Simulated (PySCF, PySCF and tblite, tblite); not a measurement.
# C₆H₁₁F₃: conformers and averaged spectra, part 4 of 4

PySCF and tblite. Atoms count from 0. Earlier steps stand in the parts before.

## (15) Shieldings, conformer 4: PBE/pcSseg-1 in dimethylsulfoxide

The job: settings as JSON, then the geometry in Å.

```
{"job": {"xc": "PBE", "basis": "pcSseg-1", "solvent": "dimethylsulfoxide", "kind": "nmr", "pop": false}, "charge": 0, "multiplicity": 1}
C     -2.348674     0.465265     0.426415
C     -1.595428    -0.853573     0.556502
C     -0.625070    -1.113019    -0.597529
C      0.473837    -0.063204    -0.762325
C      1.392851     0.022068     0.457415
C      2.528135     0.990331     0.209738
F      2.095952     2.231714    -0.063726
F      3.306550     0.624789    -0.820689
F      3.340298     1.100579     1.275588
H     -3.106931     0.541112     1.202122
H     -2.842022     0.526830    -0.540984
H     -1.680071     1.316274     0.527099
H     -1.060761    -0.877766     1.507670
H     -2.318976    -1.671684     0.573501
H     -0.161153    -2.091454    -0.452084
H     -1.193556    -1.153085    -1.528940
H      1.075115    -0.324651    -1.636101
H      0.029004     0.915094    -0.948340
H      0.853012     0.376923     1.336086
H      1.832740    -0.951866     0.680264
```

What it wrote:

```text
coarse grid: 16600 points
cycle   1  E = -533.8674997671  dE =  8.511e-01  |g| = 1.009e+00  |ddm| = 3.814e+00
cycle   2  E = -533.4862358816  dE =  3.813e-01  |g| = 1.793e+00  |ddm| = 1.723e+00
cycle   3  E = -534.0623490056  dE = -5.761e-01  |g| = 1.206e-01  |ddm| = 1.098e+00
cycle   4  E = -534.0648581612  dE = -2.509e-03  |g| = 6.294e-02  |ddm| = 1.289e-01
cycle   5  E = -534.0656767980  dE = -8.186e-04  |g| = 1.216e-02  |ddm| = 5.190e-02
cycle   6  E = -534.0657080061  dE = -3.121e-05  |g| = 3.322e-03  |ddm| = 1.342e-02
cycle   7  E = -534.0657098526  dE = -1.847e-06  |g| = 6.624e-04  |ddm| = 2.829e-03
final grid: 161152 points
cycle   8  E = -534.1671769850  dE = -8.836e-05  |g| = 1.784e-02  |ddm| = 4.675e-02
cycle   9  E = -534.1670543697  dE =  1.226e-04  |g| = 3.021e-02  |ddm| = 3.508e-02
cycle  10  E = -534.1672488022  dE = -1.944e-04  |g| = 2.035e-03  |ddm| = 2.193e-02
cycle  11  E = -534.1672494432  dE = -6.410e-07  |g| = 5.546e-04  |ddm| = 1.636e-03
cycle  12  E = -534.1672495009  dE = -5.776e-08  |g| = 1.071e-04  |ddm| = 4.449e-04
cycle  13  E = -534.1672495032  dE = -2.243e-09  |g| = 2.973e-05  |ddm| = 1.029e-04
cycle  14  E = -534.1672495033  dE = -1.542e-10  |g| = 1.133e-05  |ddm| = 2.735e-05
converged SCF energy = -534.1672495033

GIAO shielding tensors (ppm)
atom      isotropic    diamagn.    paramagn.     s11        s22        s33       span
  0 C      170.107     247.851     -77.744    154.868    171.196    184.257     29.389
  1 C      159.802     247.952     -88.150    149.618    161.210    168.578     18.960
  2 C      148.782     247.627     -98.845    139.834    149.139    157.373     17.539
  3 C      159.774     250.943     -91.169    144.972    162.642    171.709     26.737
  4 C      145.804     251.633    -105.829    125.432    144.375    167.603     42.171
  5 C       39.234     246.955    -207.722     33.092     37.220     47.389     14.297
  6 F      247.253     476.505    -229.251    159.313    253.362    329.085    169.773
  7 F      248.591     473.072    -224.481    157.674    255.937    332.163    174.488
  8 F      236.852     470.081    -233.230    146.430    234.494    329.631    183.201
  9 H       30.510      28.334       2.176     26.152     27.642     37.736     11.584
 10 H       31.086      30.066       1.020     27.281     28.634     37.344     10.063
 11 H       30.433      32.098      -1.666     25.302     31.082     34.914      9.612
 12 H       30.120      32.305      -2.184     26.096     29.816     34.449      8.353
 13 H       30.068      29.639       0.429     24.567     28.804     36.833     12.266
 14 H       29.952      31.650      -1.698     25.050     29.171     35.635     10.585
 15 H       29.985      31.519      -1.533     25.076     28.789     36.091     11.015
 16 H       29.932      32.354      -2.423     23.925     30.798     35.071     11.146
 17 H       29.735      34.025      -4.290     25.181     31.118     32.905      7.725
 18 H       29.147      32.625      -3.479     24.047     31.173     32.220      8.174
 19 H       29.740      30.885      -1.145     25.274     30.111     33.836      8.562
```

Wall time 23 s (1 thread of Arm Neoverse V2, shared host); peak memory 1 GiB.

In short: HOMO -7.54 eV, LUMO 0.77 eV; dipole 2.81 D.

## (16) Boltzmann average: properties at PBE/pcSseg-1 in dimethylsulfoxide

The job: settings as JSON, then the geometry in Å.

```
{"job": {"study": "conf", "smiles": "CCCCCC(F)(F)F", "search": {"seed": 6356, "n_embed": 150, "ff_keep": 22, "window": 3.0, "nmax": 6, "temps": [180, 230, 298.15, 330, 400], "t_ref": 298.15, "order": 0.0005}, "level": {"nmr": {"xc": "PBE", "basis": "pcSseg-1", "solvent": "dimethylsulfoxide"}, "change": "PBE/pcSseg-1; solvent dimethylsulfoxide", "top": 4}, "kind": "conf"}, "charge": 0, "multiplicity": 1}
C     -3.166496     0.455002    -0.351174
C     -1.921076    -0.351138    -0.004263
C     -0.643267     0.407721    -0.354660
C      0.607924    -0.397074    -0.012110
C      1.879763     0.372888    -0.370075
C      3.120038    -0.424524    -0.029850
F      3.203303    -0.719201     1.276729
F      4.247250     0.239536    -0.339215
F      3.179595    -1.593414    -0.686391
H     -3.194090     0.676304    -1.415773
H     -3.176230     1.396202     0.193884
H     -4.064437    -0.100414    -0.092762
H     -1.923240    -0.581166     1.063151
H     -1.938825    -1.298274    -0.547400
H     -0.644299     0.639449    -1.422081
H     -0.625980     1.354057     0.190537
H      0.614133    -0.625988     1.055676
H      0.594776    -1.342986    -0.557696
H      1.913288     0.590728    -1.439287
H      1.932722     1.312969     0.182348
```

What it wrote:

```text
conformer  sym    E(xTB)   E(DFT)   G(298.15 K)  weight  dipole/D
    1     Cs      0.000    0.000    0.000   0.3570    2.748
    2     C1      0.354    0.447    0.213   0.2492    2.763
    3     C1      0.453    0.463    0.188   0.2598    2.787
    4     C1      0.736    0.513    0.581   0.1340    2.814

mean shielding (ppm) by class
class atoms           180 K      230 K   298.15 K      330 K      400 K
  0 C  0            166.576    166.747    166.891    166.939    167.018
  1 C  1            154.173    154.471    154.718    154.799     154.93
  2 C  2            145.167    145.407    145.602    145.665    145.768
  3 C  3            154.151     154.44    154.683    154.762    154.893
  4 C  4            142.549    142.696    142.818    142.858    142.924
  5 C  5             39.847     39.809     39.778     39.768     39.752
  6 F  6,7,8        244.679    244.666    244.654     244.65    244.643
  7 H  9,10,11       30.586      30.59     30.594     30.596     30.598
  8 H  12,13         30.153     30.148     30.145     30.144     30.142
  9 H  14,15         30.219     30.202     30.188     30.184     30.177
 10 H  16,17         29.961     29.953     29.947     29.945     29.941
 11 H  18,19         29.367     29.371     29.374     29.376     29.377
```

It took 92 s on 1 thread of Arm Neoverse V2, shared host. This counts the runs that the step sums up.

Against the first level, at 298 K (shieldings, ppm; largest changes first):

```
     atoms  CAM-B3LYP/pcSseg-1 in dimethylsulfoxide  PBE/pcSseg-1 in dimethylsulfoxide  change
F6, F7, F8                                    261.5                              244.7   -16.9
        C5                                     45.1                               39.8    -5.3
        C2                                    150.0                              145.6    -4.4
        C3                                    158.9                              154.7    -4.2
        C1                                    158.6                              154.7    -3.9
        C0                                    169.7                              166.9    -2.8
        C4                                    145.5                              142.8    -2.6
  H12, H13                                    30.35                              30.14   -0.21
  H14, H15                                    30.39                              30.19   -0.20
  H16, H17                                    30.13                              29.95   -0.18
```

Weights: from CAM-B3LYP/pcSseg-1 in dimethylsulfoxide energies 1: 36 %, 2: 23 %, 3: 24 %, 4: 11 %, 5: 4 %, 6: 2 %; from PBE/pcSseg-1 in dimethylsulfoxide energies 1: 36 %, 2: 25 %, 3: 26 %, 4: 13 % (with a dispersion term where the level has one and the same thermal terms, so they don't follow from the SCF energies alone). Times: 4 min and 92 s.

## (17) Summary of results

What follows sums up all 4 parts.

| quantity | value |
| --- | --- |
| conformers | 6; the first in weight is no. 1 (Cs), 36 % at 298 K |
| root-mean-square dipole | 2.99 D |
| averaged ¹³C shifts (CAM-B3LYP/pcSseg-1 in dimethylsulfoxide) | 140.9, 40.6, 36.0, 27.4, 27.1, 16.3 ppm |
| averaged ¹H shifts (CAM-B3LYP/pcSseg-1 in dimethylsulfoxide) | 2.29, 1.63, 1.41, 1.37, 1.04 ppm |

In words: Conformer 1 leads with 36 % at 298 K, and its share goes from 54 % at 180 K to 29 % at 400 K. Among conformers over 5 %, C1 differs by 6.9 ppm, while the average moves by 0.8 ppm from 180 to 400 K. Between CAM-B3LYP/pcSseg-1 in dimethylsulfoxide and PBE/pcSseg-1 in dimethylsulfoxide, F6 changes most, by 16.9 ppm of raw shielding; the energies behind both averages, dispersion terms included where typed, rank the same conformer first.
